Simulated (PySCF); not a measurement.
# One shape, several levels: [GeH3]− (SMILES [GeH3-])

Aim: a comparison of 6 runs (B2PLYP/STO-3G, B3LYP/STO-3G, M06-2X/STO-3G, NEVPT2(2,2)/STO-3G, CCSD(T)/STO-3G, FCI/STO-3G) of [GeH3]−. Input form: a Python script.

Program for the calculation: PySCF 2.14.0.

3 further runs of the same task are left out: 3 set aside as unsound or not needed.

## 1. The system as given

The species is [GeH3]− (4 atoms), meant as a singlet with charge -1. As SMILES, `[GeH3-]`. The Ge1–H4 distance was set to 3.164 Å, away from the relaxed value. At this shape a bond of the SMILES string is far longer than usual.

Bond lengths: Ge1–H2 1.750 Å, Ge1–H3 1.752 Å. Angles: H2–Ge1–H3 89.2°.

## 2. The energy at B2PLYP/STO-3G (run 1)

run.py reads:

```python
from pyscf import gto, dft, mp

mol = gto.M(
    atom='''
Ge       1.214526      -1.463920      -0.456183
H        1.680646      -1.034670       1.175127
H       -0.195254      -2.279550       0.188137
H       -0.463100       1.211260      -0.649430
''',
    verbose=3,
    max_memory=1860,
    charge=-1,
    basis='sto-3g',
)

mf = dft.RKS(mol)
mf.xc = '0.53*HF + 0.47*B88, 0.73*LYP'
mf.grids.level = 5
mf.conv_tol = 1e-10
mf.kernel()
if not mf.converged:
    mf = mf.newton().run(mf.mo_coeff, mf.mo_occ)

pt = mp.MP2(mf, frozen=9).run()
energy = mf.e_tot + 0.27 * pt.e_corr
print('PT2 part  %.8f' % (0.27 * pt.e_corr))
print('Final energy', energy)
```

On the command line:

```console
$ OMP_NUM_THREADS=1 python run.py
```

Log:

```text
converged SCF energy = -2054.0701323235
E(RMP2) = -2054.20439901771  E_corr = -0.134266694206755
E(SCS-RMP2) = -2054.22929734044  E_corr = -0.159165016940866
PT2 part  -0.03625201
Final energy -2054.1063843309344
```

It took 4.2 s on 1 thread of Arm Neoverse V2, shared host; peak memory 0.19 GiB.

## 3. The energy at B3LYP/STO-3G (run 2)

input.py reads:

```python
from pyscf import gto, dft

mol = gto.M(
    atom=[
    ('Ge', (1.214526, -1.463920, -0.456183)),
    ('H', (1.680646, -1.034670, 1.175127)),
    ('H', (-0.195254, -2.279550, 0.188137)),
    ('H', (-0.463100, 1.211260, -0.649430)),
],
    charge=-1,
    basis='sto-3g',
    max_memory=1860,
    verbose=3,
)

ks = dft.RKS(mol)
ks.xc = 'b3lyp'
ks.conv_tol = 1e-10
ks.grids.level = 5
ks.kernel()
if not ks.converged:
    ks = ks.newton().run(ks.mo_coeff, ks.mo_occ)

etot = ks.e_tot
print('E = %.10f Eh' % etot)
```

On the command line:

```console
$ OMP_NUM_THREADS=1 python input.py
```

Log:

```text
converged SCF energy = -2054.45665951307
E = -2054.4566595131 Eh
```

Run time: 3.3 s. Hardware: 1 thread of Arm Neoverse V2, shared host; peak memory 0.19 GiB.

Runs 3 to 5 aren't shown in full; the table further down has their settings and results.

## 4. A single-point energy at FCI/STO-3G (run 6)

run.py reads:

```python
from pyscf import gto, scf, mcscf
from pyscf import fci

mol = gto.M(
    atom='''
Ge     2.295122    -2.766408    -0.862061
H      3.175961    -1.955243     2.220668
H     -0.368977    -4.307725     0.355527
H     -0.875132     2.288950    -1.227245
''',
    verbose=3,
    basis='sto-3g',
    unit='bohr',
    charge=-1,
    max_memory=1860,
)

calc0 = scf.RHF(mol)
calc0.conv_tol = 1e-10
calc0.kernel()
if not calc0.converged:
    calc0 = calc0.newton().run(calc0.mo_coeff, calc0.mo_occ)

cas = mcscf.CASCI(calc0, calc0.mo_coeff.shape[-1] - 9, (mol.nelec[0] - 9, mol.nelec[1] - 9))  # full CI above the frozen core
cas.fcisolver = fci.direct_spin0.FCI(mol)  # even spin states alone
cas.kernel()
print('<S^2> = %.4f' % cas.fcisolver.spin_square(cas.ci, cas.ncas, cas.nelecas)[0])
e_final = cas.e_tot
print('E(%s) = %.9f' % ('FCI', e_final))
```

On the command line:

```console
$ OMP_NUM_THREADS=1 python run.py
```

Log:

```text
converged SCF energy = -2053.03011144626
CASCI E = -2053.15880129885  E(CI) = -103.679565761851  S^2 = 0.0000000
<S^2> = 0.0000
E(FCI) = -2053.158801299
```

Run time: 1.2 s. Hardware: 1 thread of Arm Neoverse V2, shared host; peak memory 0.13 GiB.

## 5. All runs side by side

```csv
run,level,frozen core orbitals,integration grid,energy (Eh),HOMO energy (eV),LUMO energy (eV),HOMO–LUMO gap (eV),wall time
1,B2PLYP/STO-3G,9,5,-2054.106384,4.62,9.06,4.44,4.2 s
2,B3LYP/STO-3G,–,5,-2054.456660,5.22,7.70,2.49,3.3 s
3,M06-2X/STO-3G,–,5,-2054.408632,4.29,8.64,4.35,5.1 s
4,"NEVPT2(2,2)/STO-3G",–,–,-2053.141950,3.84,10.98,7.14,0.66 s
5,CCSD(T)/STO-3G,9,–,-2053.161522,3.84,10.98,7.14,0.68 s
6,FCI/STO-3G,9,–,-2053.158801,3.84,10.98,7.14,1.2 s
```

## 6. Results

| quantity | value |
| --- | --- |
| run 6: total energy | -2053.15880 Eh |
| run 6: HOMO energy (Hartree–Fock orbitals) | 3.84 eV |
| run 6: LUMO energy (Hartree–Fock orbitals) | 10.98 eV |
| run 6: HOMO–LUMO gap (to an unbound level, set by the basis) | 7.14 eV |
| run 6: correlation energy (9 core orbitals frozen) | -128.7 mEh |

Against full CI in this basis: CCSD(T) -2.7 mEh. Over runs 1, 2, 3 the HOMO–LUMO gap runs from 2.49 eV (B3LYP/STO-3G) to 4.44 eV (B2PLYP/STO-3G). The empty levels of an anion lie above zero and hang on the basis. A double hybrid's value is that of its SCF part. Totals of different functionals can't be ranked against each other. In runs 1, 2, 3, 4, 5, 6 the HOMO lies above zero, so the outermost electron may be held by the basis alone. In run 5 the T1 diagnostic is large, so a single reference may not serve. In runs 1, 2, 3, 4, 5, 6 the basis is minimal, so the values are rough. All runs together took 15 s, the longest 5.1 s.
